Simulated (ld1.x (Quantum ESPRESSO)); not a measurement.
# Terbium: generating and testing a PAW potential

Task: generate the file, and judge it by its errors in other configurations, its logarithmic derivatives, its ghosts and its cutoff.

Program: ld1.x (Quantum ESPRESSO) 7.5. Reference atom: PBEsol, scalar-relativistic, spherical and spin-unpolarised. All values are calculated.

## Step 1: The atom and the settings

The settings as typed:

| Quantity | Value |
| --- | --- |
| element | terbium (Tb, Z = 65) |
| type | PAW |
| frozen core | [Kr] 4d10 |
| valence charge | 19 |
| reference configuration | 4f9 5s2 5p6 5d0 6s2 6p0 |
| partial waves | 5s (bound): rcut 1.80, rcutus 2.20 bohr; 6s (bound): rcut 1.80, rcutus 2.20 bohr; 5p (bound): rcut 2.10, rcutus 2.70 bohr; 6p (bound, empty): rcut 2.10, rcutus 2.70 bohr; 5d (bound, empty): rcut 2.85, rcutus 3.95 bohr; 5d channel at 4.2 Ry: rcut 2.85, rcutus 3.95 bohr; 4f (bound): rcut 1.30, rcutus 1.55 bohr; 4f channel at 1.2 Ry: rcut 1.30, rcutus 1.55 bohr |
| local potential | all-electron potential smoothed inside 3.45 bohr (lloc = -1) |
| core correction | Bessel-smoothed model core, default radius (core density twice the valence density) |
| augmentation charge | GAUSS, radius 1.00 bohr |

The outer shells as boxes (Hund's rule for the drawing; the calculation is spin-unpolarised):

```
[Kr] core
4d [↑↓][↑↓][↑↓][↑↓][↑↓]
4f [↑↓][↑↓][↑ ][↑ ][↑ ][↑ ][↑ ]
5s [↑↓]
5p [↑↓][↑↓][↑↓]
5d [  ][  ][  ][  ][  ]
6s [↑↓]
6p [  ][  ][  ]
```

An earlier all-electron run gives the scale for the radii.

All-electron outer shells of the reference configuration (PBEsol, scalar-relativistic, ld1.x):

```tsv
shell	level (eV)	outermost node (bohr)	outermost maximum (bohr)
4p	-280.06	0.28	0.53
4d	-146.80	0.26	0.55
5s	-47.52	0.64	1.18
5p	-24.85	0.69	1.35
6s	-3.72	1.60	3.49
4f	-3.07	–	0.56
5d	-1.32	0.78	2.12
6p	-1.15	1.96	4.83
```

## Step 2: The generation run

Tb.in reads:

```
 &input
   title='Tb', zed=65., rel=1, dft='PBESOL', iswitch=3,
   config='[Xe] 4f9 5d0 6s2 6p0',
   nld=4, rlderiv=4.30, eminld=-5.0, emaxld=5.0, deld=0.02
 /
 &inputp
   pseudotype=3, lpaw=.true., tm=.true., lloc=-1, rcloc=3.45,
   nlcc=.true., new_core_ps=.true.,
   which_augfun='GAUSS', rmatch_augfun=1.00,
   file_pseudopw='Tb.UPF', file_wfcaegen='ae.wfc', file_wfcncgen='nc.wfc', file_beta='beta', file_chi='chi', file_wfcusgen='us.wfc'
 /
8
5S  1  0   2.00   0.00  1.80  2.20  0.0
6S  2  0   2.00   0.00  1.80  2.20  0.0
5P  2  1   6.00   0.00  2.10  2.70  0.0
6P  3  1   0.00   0.00  2.10  2.70  0.0
5D  3  2   0.00   0.00  2.85  3.95  0.0
5D  3  2   0.00   4.20  2.85  3.95  0.0
4F  4  3   9.00   0.00  1.30  1.55  0.0
4F  4  3   0.00   1.20  1.30  1.55  0.0
 &test
   configts(1)='4f9 5s2 5p6 5d0 6s2 6p0'
 /
```

Launch:

```
$ ld1.x < Tb.in > Tb.out
```

The output, Tb.out (without the banner and most projector matrices):

```text
     Program LD1 v.7.5
     --------------------------- All-electron run ----------------------------

     Tb
     scalar relativistic calculation

     atomic number is 65.00
     dft =PBESOL   lsd =0 sic =0 latt =0  beta=0.20 tr2=1.0E-14
     Exchange-correlation= PBESOL
                           (   1   4  10   8   0   0   0)
     mesh =1263 r(mesh) =  99.54529 a.u. xmin = -7.00 dx = 0.01250
     1 Ry =  13.60569312 eV, c = 137.03599908

     n l     nl                  e(Ry)          e(Ha)          e(eV)
     1 0     1S 1( 2.00)     -3810.2350     -1905.1175    -51840.8878
     2 0     2S 1( 2.00)      -631.6364      -315.8182     -8593.8515
     2 1     2P 1( 6.00)      -561.3078      -280.6539     -7636.9822
     3 0     3S 1( 2.00)      -140.0765       -70.0382     -1905.8378
     3 1     3P 1( 6.00)      -118.3920       -59.1960     -1610.8054
     4 0     4S 1( 2.00)       -27.7230       -13.8615      -377.1910
     4 1     4P 1( 6.00)       -20.5838       -10.2919      -280.0573
     3 2     3D 1(10.00)       -90.1344       -45.0672     -1226.3415
     5 0     5S 1( 2.00)        -3.4927        -1.7464       -47.5212
     5 1     5P 1( 6.00)        -1.8267        -0.9134       -24.8539
     4 2     4D 1(10.00)       -10.7896        -5.3948      -146.8005
     4 3     4F 1( 9.00)        -0.2258        -0.1129        -3.0716
     5 2     5D 1( 0.00)        -0.0969        -0.0484        -1.3183
     6 0     6S 1( 2.00)        -0.2736        -0.1368        -3.7225
     6 1     6P 1( 0.00)        -0.0848        -0.0424        -1.1538

     final scf error:  7.7E-15 reached in  30 iterations

     Etot =  -23410.029872 Ry,  -11705.014936 Ha, -318509.682433 eV

     Ekin =   25196.564765 Ry,   12598.282382 Ha,  342816.727942 eV
     Encl =  -57221.323930 Ry,  -28610.661965 Ha, -778535.773482 eV
     Eh   =    9118.586760 Ry,    4559.293380 Ha,  124064.693169 eV
     Exc  =    -503.857466 Ry,    -251.928733 Ha,   -6855.330061 eV

     normalization and overlap integrals

     s(1S/1S) =  1.000000  <r> =   0.0215  <r2> =    0.0006  r(max) =   0.0136
     s(2S/2S) =  1.000000  <r> =   0.0915  <r2> =    0.0099  r(max) =   0.0772
     s(2P/2P) =  1.000000  <r> =   0.0809  <r2> =    0.0080  r(max) =   0.0632
     s(3S/3S) =  1.000000  <r> =   0.2395  <r2> =    0.0655  r(max) =   0.2205
     s(3P/3P) =  1.000000  <r> =   0.2382  <r2> =    0.0657  r(max) =   0.2150
     s(4S/4S) =  1.000000  <r> =   0.5416  <r2> =    0.3311  r(max) =   0.5031
     s(4P/4P) =  1.000000  <r> =   0.5738  <r2> =    0.3746  r(max) =   0.5289
     s(3D/3D) =  1.000000  <r> =   0.2166  <r2> =    0.0551  r(max) =   0.1761
     s(5S/5S) =  1.000000  <r> =   1.3263  <r2> =    1.9821  r(max) =   1.1772
     s(5P/5P) =  1.000000  <r> =   1.5733  <r2> =    2.8235  r(max) =   1.3507
     s(4D/4D) =  1.000000  <r> =   0.6239  <r2> =    0.4521  r(max) =   0.5491
     s(4F/4F) =  1.000000  <r> =   0.9100  <r2> =    1.1640  r(max) =   0.5561
     s(5D/5D) =  1.000000  <r> =   3.4268  <r2> =   15.0841  r(max) =   2.1183
     s(6S/6S) =  1.000000  <r> =   4.1444  <r2> =   19.5540  r(max) =   3.4925
     s(6P/6P) =  1.000000  <r> =   5.9048  <r2> =   40.3329  r(max) =   4.8337

     ------------------------ End of All-electron run ------------------------

     --------------------- Generating PAW atomic setup --------------------

      Generating local potential from pseudized AE potential:
      Matching radius rcloc =   3.4500

      Local pseudo, rcloc= 3.492 Estimated cut-off energy=     1.95 Ry

      Computing core charge for nlcc:

       r > 0.79 : true rho core
      Core charge pseudized with two Bessel functions
      Integrated core pseudo-charge :  26.66
      Wfc-us  5S rcutus= 2.227  Estimated cut-off energy=    11.23 Ry
      Wfc-us  6S rcutus= 2.227  Estimated cut-off energy=    22.73 Ry
      Wfc-us  5P rcutus= 2.720  Estimated cut-off energy=    11.68 Ry
      Wfc-us  6P rcutus= 2.720  Estimated cut-off energy=    21.85 Ry
      Wfc-us  5D rcutus= 3.958  Estimated cut-off energy=     7.32 Ry
      Wfc-us  5D rcutus= 3.958  Estimated cut-off energy=    13.85 Ry
      Wfc-us  4F rcutus= 1.569  Estimated cut-off energy=    64.75 Ry
      Wfc-us  4F rcutus= 1.569  Estimated cut-off energy=   108.72 Ry

     Required augmentation: GAUSS   radius:    1.000000
     Message from routine us2paw:
     GAUSS augmentation functions are ususally harder than BESSEL; use BESSEL instead unless you have discontinuity in local potential

     Estimated PAW energy = -720.627402 Ryd

     The PAW screened D coefficients
    -2.70868    -0.48842     0.00000     0.00000     0.00000     0.00000
     0.00000     0.00000
    -0.48842    -0.43748     0.00000     0.00000     0.00000     0.00000
     0.00000     0.00000
     0.00000     0.00000    -2.05359    -0.48934     0.00000     0.00000
     0.00000     0.00000
     0.00000     0.00000    -0.48934    -0.55717     0.00000     0.00000
     0.00000     0.00000
     0.00000     0.00000     0.00000     0.00000    -0.21680     0.09598
     0.00000     0.00000
     0.00000     0.00000     0.00000     0.00000     0.09598     0.52666
     0.00000     0.00000
     0.00000     0.00000     0.00000     0.00000     0.00000     0.00000
    -3.28875    -3.05233
     0.00000     0.00000     0.00000     0.00000     0.00000     0.00000
    -3.05233    -7.73441

     The PAW descreened D coefficients (US)
    -5.01971    -2.71532     0.00000     0.00000     0.00000     0.00000
     0.00000     0.00000
    -2.71532    -1.65674     0.00000     0.00000     0.00000     0.00000
     0.00000     0.00000
     0.00000     0.00000     2.58388    -2.55100     0.00000     0.00000
     0.00000     0.00000
     0.00000     0.00000    -2.55100    -2.47250     0.00000     0.00000
     0.00000     0.00000
     0.00000     0.00000     0.00000     0.00000     4.76365     1.03195
     0.00000     0.00000
     0.00000     0.00000     0.00000     0.00000     1.03195     2.09372
     0.00000     0.00000
     0.00000     0.00000     0.00000     0.00000     0.00000     0.00000
     2.33400    -1.20580
     0.00000     0.00000     0.00000     0.00000     0.00000     0.00000
    -1.20580    -8.06254

     ------------------- End of pseudopotential generation -------------------

     [... the all-electron block is printed once more ...]


     Computing logarithmic derivative in   4.29256
     Computing logarithmic derivative in   4.29256
     Computing the partial wave expansion
     R is outside the sphere for l=    0 j= 0.00
     R is outside the sphere for l=    0 j= 0.00
     R is outside the sphere for l=    1 j= 0.00
     R is outside the sphere for l=    1 j= 0.00
     R is outside the sphere for l=    2 j= 0.00
     R is outside the sphere for l=    2 j= 0.00
     R is outside the sphere for l=    3 j= 0.00
     R is outside the sphere for l=    3 j= 0.00

     ---------------------- Testing the pseudopotential ----------------------

     Tb
     scalar relativistic calculation

     atomic number is 65.00   valence charge is 19.00
     dft = SLA  PW   PSX  PSC   lsd =0 sic =0 latt =0  beta=0.20 tr2=1.0E-14
     mesh =1263 r(mesh) =  99.54529 xmin = -7.00 dx = 0.01250

     n l     nl             e AE (Ry)        e PS (Ry)    De AE-PS (Ry)
     4 3     4F   1( 9.00)       -0.22576       -0.22562       -0.00013
     1 0     5S   1( 2.00)       -3.49275       -3.49278        0.00003
     2 1     5P   1( 6.00)       -1.82673       -1.82666       -0.00007
     3 2     5D   1( 0.00)       -0.09690       -0.09685       -0.00004
     2 0     6S   1( 2.00)       -0.27360       -0.27364        0.00004
     3 1     6P   1( 0.00)       -0.08480       -0.08485        0.00005

     eps = 6.2E-15  iter = 16

     Etot =  -23410.029872 Ry,  -11705.014936 Ha, -318509.682433 eV
     Etotps =  -720.627417 Ry,    -360.313709 Ha,   -9804.635495 eV

     Ekin =     493.470017 Ry,     246.735009 Ha,    6714.001620 eV
     Encl =    -954.776795 Ry,    -477.388398 Ha,  -12990.400079 eV
     Ehrt =     244.537297 Ry,     122.268648 Ha,    3327.099415 eV
     Ecxc =    -503.857936 Ry,    -251.928968 Ha,   -6855.336450 eV
     (Ecc =    -100.457825 Ry,     -50.228913 Ha,   -1366.798341 eV)

     ---------------------- End of pseudopotential test ----------------------
```

Wall time 1.8 s (1 thread of Neoverse-V1, shared host). This counts the later configuration tests of the new file too.

Partial waves on a coarse radial grid (AE all-electron, PS pseudo):

```csv
r (bohr),6p AE,6p PS
0.198,-0.0618,-0.0368
0.395,0.0925,-0.1344
0.593,0.0517,-0.2621
0.790,-0.0692,-0.3783
0.988,-0.1525,-0.4488
1.185,-0.1787,-0.4532
1.383,-0.1610,-0.3928
1.580,-0.1164,-0.2870
1.778,-0.0575,-0.1619
1.975,0.0063,-0.0439
2.173,0.0702,0.0536
2.370,0.1305,0.1277
2.568,0.1862,0.1862
2.765,0.2362,0.2362
2.963,0.2807,0.2807
3.160,0.3195,0.3195
3.358,0.3530,0.3530
3.555,0.3810,0.3810
3.753,0.4041,0.4041
3.950,0.4224,0.4224
4.148,0.4362,0.4362
4.345,0.4459,0.4459
4.542,0.4520,0.4520
4.740,0.4545,0.4545
4.938,0.4541,0.4541
5.135,0.4510,0.4510
```

## Step 3: Transferability test

Tb.test.in reads:

```
 &input
   title='Tb', zed=65., rel=1, dft='PBESOL', iswitch=2,
   config='[Xe] 4f9 5d0 6s2 6p0'
 /
 &test
   file_pseudo='Tb.UPF', nconf=8,
   configts(1)='4f9 5s2 5p6 5d0 6s2 6p0',
   configts(2)='4f9 5s2 5p6 5d0 6s1 6p0',
   configts(3)='4f9 5s2 5p6 5d0 6s0 6p0',
   configts(4)='4f8 5s2 5p6 5d0 6s0 6p0',
   configts(5)='4f8 5s2 5p6 5d1 6s2 6p0',
   configts(6)='4f9 5s1 5p6 5d0 6s2 6p0',
   configts(7)='4f9 5s2 5p6 5d0 6s0 6p2',
   configts(8)='4f8 5s2 5p6 5d0 6s2 6p0'
 /
```

Launch:

```
$ ld1.x < Tb.test.in > Tb.test.out
```

Tb.test.out, the pseudopotential blocks:

```text
     ---------------------- Testing the pseudopotential ----------------------

     Tb
     scalar relativistic calculation

     atomic number is 65.00   valence charge is 19.00
     dft =SLA  PW   PSX  PSC   lsd =0 sic =0 latt =0  beta=0.20 tr2=1.0E-14
     mesh =1263 r(mesh) =  99.54529 xmin = -7.00 dx = 0.01250

     n l     nl             e AE (Ry)        e PS (Ry)    De AE-PS (Ry)
     4 3     4F   1( 9.00)       -0.22576       -0.22562       -0.00013
     1 0     5S   1( 2.00)       -3.49275       -3.49278        0.00003
     2 1     5P   1( 6.00)       -1.82673       -1.82666       -0.00007
     3 2     5D   1( 0.00)       -0.09690       -0.09685       -0.00004
     2 0     6S   1( 2.00)       -0.27360       -0.27364        0.00004
     3 1     6P   1( 0.00)       -0.08480       -0.08485        0.00005

     eps = 6.1E-15  iter = 16

     Etot =  -23410.029872 Ry,  -11705.014936 Ha, -318509.682433 eV
     Etotps =  -720.627417 Ry,    -360.313709 Ha,   -9804.635494 eV

     Ekin =     493.470017 Ry,     246.735009 Ha,    6714.001619 eV
     Encl =    -954.776795 Ry,    -477.388398 Ha,  -12990.400077 eV
     Ehrt =     244.537297 Ry,     122.268648 Ha,    3327.099414 eV
     Ecxc =    -503.857936 Ry,    -251.928968 Ha,   -6855.336450 eV
     (Ecc =    -100.457825 Ry,     -50.228913 Ha,   -1366.798341 eV)

     ---------------------- End of pseudopotential test ----------------------
```

7 tests gave no usable energy difference (4f9 5s2 5p6 5d0 6s1 6p0; 4f9 5s2 5p6 5d0 6s0 6p0; 4f8 5s2 5p6 5d0 6s0 6p0; 4f8 5s2 5p6 5d1 6s2 6p0; others); the test run stopped with "negative rho".

## Step 4: Does it scatter like the atom?

Taken from the files of the generation run. The phase is arctan(r·u′/u) with u = r·R, unwrapped, with energies in Ry. A pole is an energy at which the radial function vanishes at the test radius. The pseudo phase is shifted by a multiple of π to meet the all-electron one at the reference energy. Levels narrower than the energy grid can be missing from the poles. The last column is the largest difference on the grid between −1 and +1 Ry.

| channel | radius (bohr) | reference (Ry) | poles AE | poles PS | window around the reference with phases within 0.05 rad (Ry) | largest difference near zero (rad) |
| --- | --- | --- | --- | --- | --- | --- |
| s | 4.29 | -0.27 | -3.49, 0.30, 3.43 | -3.49, 0.30, 3.44 | the whole range | 0.001 |
| p | 4.29 | -0.08 | -1.83, 0.95, 4.30 | -1.83, 0.95, 4.26 | the whole range | 0.001 |
| d | 4.29 | -0.10 | 0.10, 2.22 | 0.15, 3.13 | -0.2 to 0.1 | 1.437 |
| f | 4.29 | -0.23 | -0.23, 1.66, 4.26 | -0.23, 1.66, 4.53 | below 2.5 | 0.002 |

Phases (rad) along the scan:

```csv
E (Ry),d AE,d PS,s AE,s PS
-5.00,1.466,1.467,1.462,1.462
-4.48,1.460,1.461,1.455,1.455
-3.96,1.453,1.454,1.446,1.446
-3.44,1.444,1.446,-1.703,-1.703
-2.92,1.433,1.436,-1.719,-1.719
-2.40,1.418,1.423,-1.738,-1.738
-1.88,1.398,1.404,-1.767,-1.767
-1.36,1.365,1.376,-1.819,-1.819
-0.84,1.300,1.321,-1.962,-1.961
-0.32,0.998,1.046,-3.484,-3.485
0.20,-1.672,-1.605,-4.667,-4.667
0.72,-2.170,-1.785,-4.842,-4.842
1.24,-4.266,-1.982,-5.078,-5.075
1.76,-4.614,-2.874,-6.831,-6.802
2.28,-4.721,-4.333,-7.646,-7.643
2.80,-4.804,-4.614,-7.780,-7.779
3.32,-4.947,-4.779,-7.843,-7.843
3.84,-6.109,-5.666,-7.891,-7.891
4.36,-7.611,-7.606,-7.944,-7.946
4.88,-7.760,-7.740,-8.039,-8.049
```

## Step 5: Cutoff and ghost test in a Bessel basis

This step uses the generator's waves and projectors in a separate script. Basis: spherical Bessel functions vanishing at 20 bohr, q² up to the cutoff; potential fixed at the reference.

All-electron valence levels (Ry): 5s -3.4928, 6s -0.2736, 5p -1.8267, 6p -0.0848, 5d -0.0969, 4f -0.2258. The lowest levels of each channel (Ry) by cutoff; the last column sums, over occupied levels, occupation times the distance from the level at 400 Ry. A positive value at high cutoff is not a bound level.

```csv
cutoff (Ry),s #1,s #2,p #1,p #2,d #1,f #1,Σ f·Δε (mRy)
8,-3.4801,-0.2431,-1.8195,-0.0648,-0.0968,0.0957,3023.6
18,-3.4925,-0.2731,-1.8266,-0.0844,-0.0969,0.0956,2894.1
35,-3.4927,-0.2736,-1.8267,-0.0847,-0.0969,-0.1783,427.7
50,-3.4928,-0.2736,-1.8267,-0.0848,-0.0969,-0.2224,30.4
60,-3.4928,-0.2736,-1.8267,-0.0848,-0.0969,-0.2249,8.1
80,-3.4928,-0.2736,-1.8267,-0.0848,-0.0969,-0.2255,2.9
100,-3.4928,-0.2736,-1.8267,-0.0848,-0.0969,-0.2257,0.9
120,-3.4928,-0.2736,-1.8267,-0.0848,-0.0969,-0.2257,0.5
400,-3.4928,-0.2736,-1.8267,-0.0848,-0.0969,-0.2258,0.0
```

The sum stays within 10 mRy from 60 Ry and within 1 mRy from 100 Ry. The sum leaves out empty levels, which can need more. Ghost test: no level below the all-electron spectrum of its channel (s, p, d, f tested).

## Step 6: Summary of results

| quantity | value |
| --- | --- |
| cutoffs for 10 and 1 mRy, occupied levels | 60 Ry and 100 Ry |
| bound ghosts | none found |
| configuration tests | no usable energy difference |
| largest phase difference near zero energy, channels read | 1.437 rad |
| lowest eigenvalue of the overlap (Bessel basis) | 0.082 (p) |

In words: The test run broke off, so later configurations gave nothing; no test gave an energy difference. By its cutoff, 60 Ry for the looser tolerance, it is of middling hardness. The slowest occupied level is 4f: taken alone it needs 60 Ry to come within 1 mRy, against 18 Ry for 6s. No bound ghost shows below the valence levels. Near zero energy the largest phase difference among the channels read is 1.44 rad, in the d channel.
